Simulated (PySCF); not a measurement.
# C7H11NdO2 (Nd(Cp)(OCH3)2+): the cost of one run

Method: several levels, as the steps say, no spin–orbit coupling; program: PySCF 2.14.0.

1 further run of the same task is left out (for a known fault of the program). Runs told in other sessions of the task aren't counted.

### Step 1. The system as given

21 atoms, charge 1, spin multiplicity 1.

Bond lengths: Nd1–C2 2.634 Å, Nd1–C3 2.664 Å, Nd1–C4 2.643 Å, Nd1–C5 2.643 Å, Nd1–C6 2.664 Å, Nd1–O12 2.007 Å, Nd1–O17 2.007 Å, C2–C3 1.423 Å, C2–C6 1.423 Å, C2–H7 1.093 Å, C3–C4 1.410 Å, C3–H8 1.091 Å, C4–C5 1.432 Å, C4–H9 1.092 Å, C5–C6 1.410 Å, C5–H10 1.092 Å, C6–H11 1.091 Å, O12–C13 1.407 Å and more. Angles: C2–Nd1–C3 31.2°, C2–Nd1–C4 51.4°, C2–Nd1–C5 51.4°, C2–Nd1–C6 31.2°, C2–Nd1–O12 118.7°, C2–Nd1–O17 118.7°, C3–Nd1–C4 30.8°, C3–Nd1–C5 51.4°, C3–Nd1–C6 51.3°, C3–Nd1–O12 147.5°, C3–Nd1–O17 96.3°, C4–Nd1–C5 31.4°, C4–Nd1–C6 51.4°, C4–Nd1–O12 134.3°, C4–Nd1–O17 103.9°, C5–Nd1–C6 30.8°, C5–Nd1–O12 103.9°, C5–Nd1–O17 134.3° and more.

Coordinates:

```
Nd    0.0000    0.0298   -0.4127
C     0.0000    1.2052    1.9445
C    -1.1534    0.3720    1.9639
C    -0.7160   -0.9674    1.9276
C     0.7160   -0.9674    1.9276
C     1.1534    0.3720    1.9639
H     0.0000    2.2969    1.9973
H    -2.1902    0.7105    1.9934
H    -1.3559   -1.8522    1.9514
H     1.3559   -1.8522    1.9514
H     2.1902    0.7105    1.9934
O     1.6975    0.0132   -1.4828
C     2.9094   -0.0067   -2.1977
H     2.9809    0.8876   -2.8355
H     3.7623   -0.0227   -1.5023
H     2.9504   -0.9001   -2.8392
O    -1.6975    0.0132   -1.4828
C    -2.9094   -0.0067   -2.1977
H    -2.9504   -0.9001   -2.8392
H    -3.7623   -0.0227   -1.5023
H    -2.9809    0.8876   -2.8355
```

Formal oxidation states: Nd +4. Ligands: Cp is cyclopentadienyl. Each metal's 2 4f electrons lie in its core potential, so multiplicities, spins and levels count the valence alone. An earlier session relaxed this geometry at PBE0, Nd lcecp-2-SVP with ECP48, C def2-SVP, H def2-SVP, O def2-SVP (singlet, point group Cs).

At PBE0 on the finer grid: E = -462.872100 Eh, frontier levels not given, since the 4f levels lie in the core, Mulliken charge on Nd1 +1.44 e, largest force component 0.015 eV/Å. 

Levels to run: HF; TPSSh. Hardware: 4 threads of Intel Xeon at 2.70GHz, shared host.

### Step 2. HF

run.py (the lines that set the calculation) reads:

```python
mol = gto.M(atom='''
Nd     0.00000     0.02982    -0.41268
C      0.00000     1.20524     1.94445
C     -1.15343     0.37197     1.96391
C     -0.71598    -0.96744     1.92758
C      0.71598    -0.96744     1.92758
C      1.15343     0.37197     1.96391
H      0.00000     2.29688     1.99729
H     -2.19016     0.71048     1.99338
H     -1.35587    -1.85217     1.95145
H      1.35587    -1.85217     1.95145
H      2.19016     0.71048     1.99338
O      1.69749     0.01316    -1.48278
C      2.90944    -0.00670    -2.19767
H      2.98089     0.88757    -2.83553
H      3.76229    -0.02271    -1.50232
H      2.95041    -0.90013    -2.83922
O     -1.69749     0.01316    -1.48278
C     -2.90944    -0.00670    -2.19767
H     -2.95041    -0.90013    -2.83922
H     -3.76229    -0.02271    -1.50232
H     -2.98089     0.88757    -2.83553''',
    basis={'Nd': 'lcecp-2-SVP', 'C': 'def2-SVP', 'H': 'def2-SVP', 'O': 'def2-SVP'},
    ecp={'Nd': 'lcecp-2-SVP'},
    charge=1, spin=0)
mf = scf.RHF(mol)
mf = mf.density_fit()  # fitting sets: Nd AutoAux, C def2-universal-JKFIT, H def2-universal-JKFIT, O def2-universal-JKFIT
mf.conv_tol = 1e-08; mf.max_cycle = 55
mf.kernel(dm0)  # dm0: the density of the relaxed state
```

Launch:

```sh
> OMP_NUM_THREADS=4 python run.py
```

**Question.** How long does this run take on 4 threads of Intel Xeon at 2.70GHz, shared host?

About 16 s.
